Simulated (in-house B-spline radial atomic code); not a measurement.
**Kr⁵⁺: excited configurations**

How much energy does it take to promote electrons of Kr⁵⁺ to other shells? Each configuration is solved by itself and compared with the reference.

Method: non-relativistic Hartree-Fock, average of configuration, point nucleus, basis-set limit. Code: in-house B-spline radial atomic code version 1.

## (1) What is computed

* element: krypton (Z = 36)
* charge: +5
* electrons: 31
* configuration: [Ar] 3d10 4s2 4p1
* Hamiltonian: non-relativistic
* nucleus: point

The outer shells:

[Ar] 3d10 4s2 4p1
```
[Ar] core
3d [↑↓][↑↓][↑↓][↑↓][↑↓]
4s [↑↓]
4p [↑ ][  ][  ]
```

The boxes draw the filling by Hund's rule, which heavy ions in jj coupling don't follow; these runs average over all states of the configuration.

Settings, as recorded:

```ini
Z = 36
electrons = 31.0
configuration = [Ar] 3d10 4s2 4p1
hamiltonian = nr
method = hf
spin_polarised = False
```

From the earlier run of the reference: total energy -2745.275451 hartree. Levels, eight at most:

```tsv
orbital	occupation	energy (eV)	<r> (bohr)
1s	2	-14230.5	0.04244
2s	2	-1976.97	0.1872
2p	6	-1789.41	0.1619
3s	2	-368.72	0.5366
3p	6	-299.85	0.5420
3d	10	-177.50	0.5456
4s	2	-91.432	1.437
4p	1	-76.795	1.567
```

## (2) Run with [Ar] 3d9 4s2 5s1 5d1

Settings, as recorded:

```ini
Z = 36
electrons = 31.0
configuration = [Ar] 3d9 4s2 5s1 5d1
hamiltonian = nr
method = hf
spin_polarised = False
```

Results of the run (chosen fields of its result record, rounded):

```text
{
  "status": "converged",
  "scf [iteration, energy, orbital gradient]": [
    [1, -2730.29236683, 0.538],
    [2, -2736.74903982, 0.38],
    [3, -2738.41619271, 0.106],
    [4, -2738.54667583, 0.0295],
    [5, -2738.55425292, 0.0125],
    [6, -2738.55653262, 0.000245],
    [7, -2738.55653313, 8.8e-05],
    [8, -2738.55653319, 4.58e-06],
    [9, -2738.55653319, 4.65e-08]
  ],
  "energy [hartree]": {"total": -2738.55653319, "kinetic": 2738.55653929, "nuclear": -6432.73623436, "coulomb": 1044.74678523, "exact_exchange": -89.1236233496},
  "orbitals [hartree, bohr; first row names the columns]": [
    ["name", "occ", "eps", "<r>"],
    ["1s", 2.0, -524.36952, 0.04244],
    ["2s", 2.0, -74.079078, 0.18713],
    ["2p", 6.0, -67.181469, 0.16179],
    ["3s", 2.0, -14.734127, 0.53105],
    ["3p", 6.0, -12.174411, 0.53493],
    ["3d", 9.0, -7.7448371, 0.52895],
    ["4s", 2.0, -3.9415763, 1.3483],
    ["5s", 1.0, -1.7350985, 2.7361],
    ["5d", 1.0, -1.1108676, 3.6327]
  ],
  "sum_r [bohr^k]": {"-1": 178.6871, "1": 19.52737, "2": 33.24001},
  "energy_minus_base [hartree]": 6.71891821
}
```

Wall time 0.07 s (1 thread, shared host).

energy_minus_base is the energy less that of the reference run.

## (3) [Ar] 3d9 4s2 4d1 4f1

Settings, as recorded:

```ini
Z = 36
electrons = 31.0
configuration = [Ar] 3d9 4s2 4d1 4f1
hamiltonian = nr
method = hf
spin_polarised = False
```

Result record:

```text
{
  "status": "converged",
  "scf [iteration, energy, orbital gradient]": [
    [1, -2730.91922512, 0.537],
    [2, -2737.10263364, 0.372],
    [3, -2738.95438981, 0.104],
    [4, -2739.0988759, 0.0273],
    [5, -2739.10700762, 0.0125],
    [6, -2739.10950161, 0.000287],
    [7, -2739.10950365, 6.59e-05],
    [8, -2739.10950371, 2.93e-06],
    [9, -2739.10950371, 1.14e-07]
  ],
  "energy [hartree]": {"total": -2739.10950371, "kinetic": 2739.10949567, "nuclear": -6441.79424936, "coulomb": 1052.72788932, "exact_exchange": -89.1526393436},
  "orbitals [hartree, bohr; first row names the columns]": [
    ["name", "occ", "eps", "<r>"],
    ["1s", 2.0, -524.10371, 0.04244],
    ["2s", 2.0, -73.80141, 0.18714],
    ["2p", 6.0, -66.907274, 0.16179],
    ["3s", 2.0, -14.456222, 0.53132],
    ["3p", 6.0, -11.901167, 0.53503],
    ["3d", 9.0, -7.474465, 0.52914],
    ["4s", 2.0, -3.7013774, 1.3681],
    ["4d", 1.0, -2.0722469, 1.8215],
    ["4f", 1.0, -1.2157364, 2.6041]
  ],
  "sum_r [bohr^k]": {"-1": 178.9387, "1": 17.6268, "2": 21.62929},
  "energy_minus_base [hartree]": 6.16594769
}
```

Wall time 0.08 s (1 thread, shared host).

## (4) Configuration [Ar] 3d9 4s1 4p1 4f1 6f1

Settings, as recorded:

```ini
Z = 36
electrons = 31.0
configuration = [Ar] 3d9 4s1 4p1 4f1 6f1
hamiltonian = nr
method = hf
spin_polarised = False
```

Result record:

```text
{
  "status": "converged",
  "scf [iteration, energy, orbital gradient]": [
    [1, -2728.48896952, 0.541],
    [2, -2735.1065684, 0.398],
    [3, -2736.88525167, 0.112],
    [4, -2737.02050032, 0.0304],
    [5, -2737.02954954, 0.013],
    [6, -2737.03187549, 0.00116],
    [7, -2737.03189766, 0.000788],
    [8, -2737.03190295, 0.000419],
    [9, -2737.03190329, 6.98e-05],
    [10, -2737.03190335, 1.49e-05],
    [11, -2737.03190336, 1.24e-05],
    [12, -2737.03190336, 5.48e-07],
    [13, -2737.03190336, 1.1e-07]
  ],
  "energy [hartree]": {"total": -2737.03190336, "kinetic": 2737.03190333, "nuclear": -6425.34791691, "coulomb": 1039.72263599, "exact_exchange": -88.4385257728},
  "orbitals [hartree, bohr; first row names the columns]": [
    ["name", "occ", "eps", "<r>"],
    ["1s", 2.0, -524.53509, 0.04244],
    ["2s", 2.0, -74.230737, 0.18715],
    ["2p", 6.0, -67.344127, 0.16177],
    ["3s", 2.0, -14.856327, 0.53183],
    ["3p", 6.0, -12.316928, 0.53421],
    ["3d", 9.0, -7.8873813, 0.52807],
    ["4s", 1.0, -4.1062995, 1.3458],
    ["4p", 1.0, -3.4421561, 1.4508],
    ["4f", 1.0, -1.4395302, 2.3196],
    ["6f", 1.0, -0.5627501, 7.3075]
  ],
  "sum_r [bohr^k]": {"-1": 178.4819, "1": 22.87512, "2": 76.92297},
  "energy_minus_base [hartree]": 8.24354804
}
```

Run time: 0.17 s. Hardware: 1 thread, shared host.

## (5) [Ar] 3d10 4p1 6d1 6f1

Settings, as recorded:

```ini
Z = 36
electrons = 31.0
configuration = [Ar] 3d10 4p1 6d1 6f1
hamiltonian = nr
method = hf
spin_polarised = False
```

Result record:

```text
{
  "status": "converged",
  "scf [iteration, energy, orbital gradient]": [
    [1, -2732.44285387, 0.528],
    [2, -2737.52424723, 0.393],
    [3, -2739.29194743, 0.0988],
    [4, -2739.40214102, 0.0241],
    [5, -2739.406646, 0.0116],
    [6, -2739.40849226, 0.000163],
    [7, -2739.40849298, 7.66e-05],
    [8, -2739.40849302, 6.06e-06],
    [9, -2739.40849302, 1.38e-07]
  ],
  "energy [hartree]": {"total": -2739.40849302, "kinetic": 2739.40851123, "nuclear": -6439.78520853, "coulomb": 1051.5322777, "exact_exchange": -90.5640734205},
  "orbitals [hartree, bohr; first row names the columns]": [
    ["name", "occ", "eps", "<r>"],
    ["1s", 2.0, -524.0751, 0.042439],
    ["2s", 2.0, -73.71525, 0.18723],
    ["2p", 6.0, -66.8399, 0.16184],
    ["3s", 2.0, -14.557035, 0.53699],
    ["3p", 6.0, -12.051027, 0.5403],
    ["3d", 10.0, -7.5597005, 0.54114],
    ["4p", 1.0, -3.4885106, 1.4834],
    ["6d", 1.0, -0.74822051, 5.7251],
    ["6f", 1.0, -0.56622758, 6.9544]
  ],
  "sum_r [bohr^k]": {"-1": 178.8829, "1": 25.32047, "2": 100.9038},
  "energy_minus_base [hartree]": 5.86695838
}
```

Run time: 0.09 s. Hardware: 1 thread, shared host.

## (6) Energies above the reference

| net move | configuration | energy above the reference (eV) | largest <r> (bohr) |
| --- | --- | --- | --- |
| 2×4s → 6d, 6f | [Ar] 3d10 4p1 6d1 6f1 | 159.65 | 6.95 |
| 3d, 4p → 4d, 4f | [Ar] 3d9 4s2 4d1 4f1 | 167.78 | 2.60 |
| 3d, 4p → 5d, 5s | [Ar] 3d9 4s2 5s1 5d1 | 182.83 | 3.63 |
| 3d, 4s → 4f, 6f | [Ar] 3d9 4s1 4p1 4f1 6f1 | 224.32 | 7.31 |

At the bottom stands 2×4s → 6d, 6f (159.65 eV), at the top 3d, 4s → 4f, 6f (224.32 eV). 4 of them lie more than 2 % above the ionisation threshold that Koopmans' theorem gives (76.795 eV), where such states can decay by emitting an electron. Two partly filled shells share a symmetry and can mix in the average, which may lower the energy, for: 3d, 4p → 4d, 4f; 3d, 4p → 5d, 5s; 3d, 4s → 4f, 6f. These are averages over configurations, without correlation, not spectroscopic levels.
